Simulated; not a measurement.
**The Sc atom: HSE06 and PBE0 against PBE**

Aim: see what exact exchange does to the levels and moments, and what it costs. PBE is run first for comparison.

Program: an electronic-structure code. Level of theory: DFT, plane waves (420 eV) with PBE-made PAW files, scalar-relativistic; functionals as named at each step. These are calculated values, not measurements.

**1. The system in its box**

A box of 14.0 × 14.4 × 14.8 Å, with unequal sides, keeps the periodic images far apart.

Coordinates:

```xyz
1
Lattice="14.0000 0.0000 0.0000 0.0000 14.4000 0.0000 0.0000 0.0000 14.8000" Properties=species:S:1:pos:R:3 pbc="T T T"
Sc    7.0000    7.2000    7.4000
```

**2. PBE single point**

The run with PBE.

File input.yaml:

```yaml
crystal:
  lattice:
    - [14.0, 0.0, 0.0]
    - [0.0, 14.4, 0.0]
    - [0.0, 0.0, 14.8]
  atoms:
    - { symbol: Sc, position: [0.5, 0.5, 0.5], spin: 1.0 }
  symmetry: { detect: false, time_reversal: true }
hamiltonian:
  xc: pbe
  pseudopotentials:
    kind: paw
    paw:
      Sc: "pseudopotentials/Sc.paw"
basis:
  ecutwfc: 420
  fft_grid_basis: typed
kpoints:
  mp_grid: { grid: [1, 1, 1], shift: [0, 0, 0] }
magnetization:
  spin_polarized: true
scf:
  occupations: { method: fermi_dirac, width: 0.01 }
```

Launch:

```sh
$ dft run input.yaml --threads 4 --pin off --max-ram 10240MiB --backend cpu --events-out ev --progress --plain --runs-dir out
```

Log, cut to the lines that bear on the results:

```text
Warning: RAYON_NUM_THREADS=4 ignored (pool sized by the plan → 4); use --threads N
[...]
Pseudopotentials: kind: paw
Pseudopotential: Sc, paw, valence charge 11, recommended cutoff 420 eV (normal), <dir>
Functional definition: PBE
[...]
Crystal: 1 atoms, lattice volume = 2983.680 Å³
Basis set: ecut = 420 eV, 58327 PW (Γ)
Bands: 10, of which v1, the nominal top of the filled ones, is band 6 counted from 1 (5 counted from 0)
Symmetry: 1 space group operations
k-points: 1
[...]
Starting moments: Σ|m| = 1 μB on 1 of 1 site
[...]
SCF iter   1: F=—  HF=-2131.439971 eV  |F-HF|=—  |Δ(HF+E_count)|=         —  Δρ=1.11e-4 (↑1.11e-4 ↓5.46e-5)  dr2=2.36e-4  dr2_m=1.66e-4  M=1.000 μB ∫|m|=1.004 μB  β_m=0.65  ethr=5.41e-4  ⟨swp⟩=10.0  Hψ=374  notcnv=0
[...]
The result is that of the SCF that stage 1 started: 0.10 eV lower in free energy than the state whose close was followed first; 29 iterations were spent on what was left
SCF converged after 11 iterations
Magnetization: 1.0000 μB (6.0000 up, 5.0000 down)
Absolute magnetization: 1.6253 μB (∫|ρ↑−ρ↓|, with the PAW one-centre terms)
Spin contamination: 0.2895 ħ² per cell (⟨S²⟩ above its minimum at these occupations)
Per-site moments (μB) at R_I (Å): [(1.000029337529568, 5.775)]
Free energy (F): -2131.687341 eV
[...]
E sigma→0 (E₀):  -2131.687341 eV
Fermi energy:    -3.107332 eV
[...]
--- Band table (eV) ---
  k-point 0 ↑: bands = ["-54.5494", "-33.3272", "-33.0784", "-33.0784", "-4.0285", "-3.3676", "-2.8366", "-2.8366", "-2.8349", "-2.4851", "-1.3819", "-1.3807", "-1.0806", "-0.1251"]
[...]
```

Run time: 26 s. Hardware: 4 threads of Arm Neoverse V2, shared host; peak memory 1.6 GiB.

(Continued in part 2 of 3.)
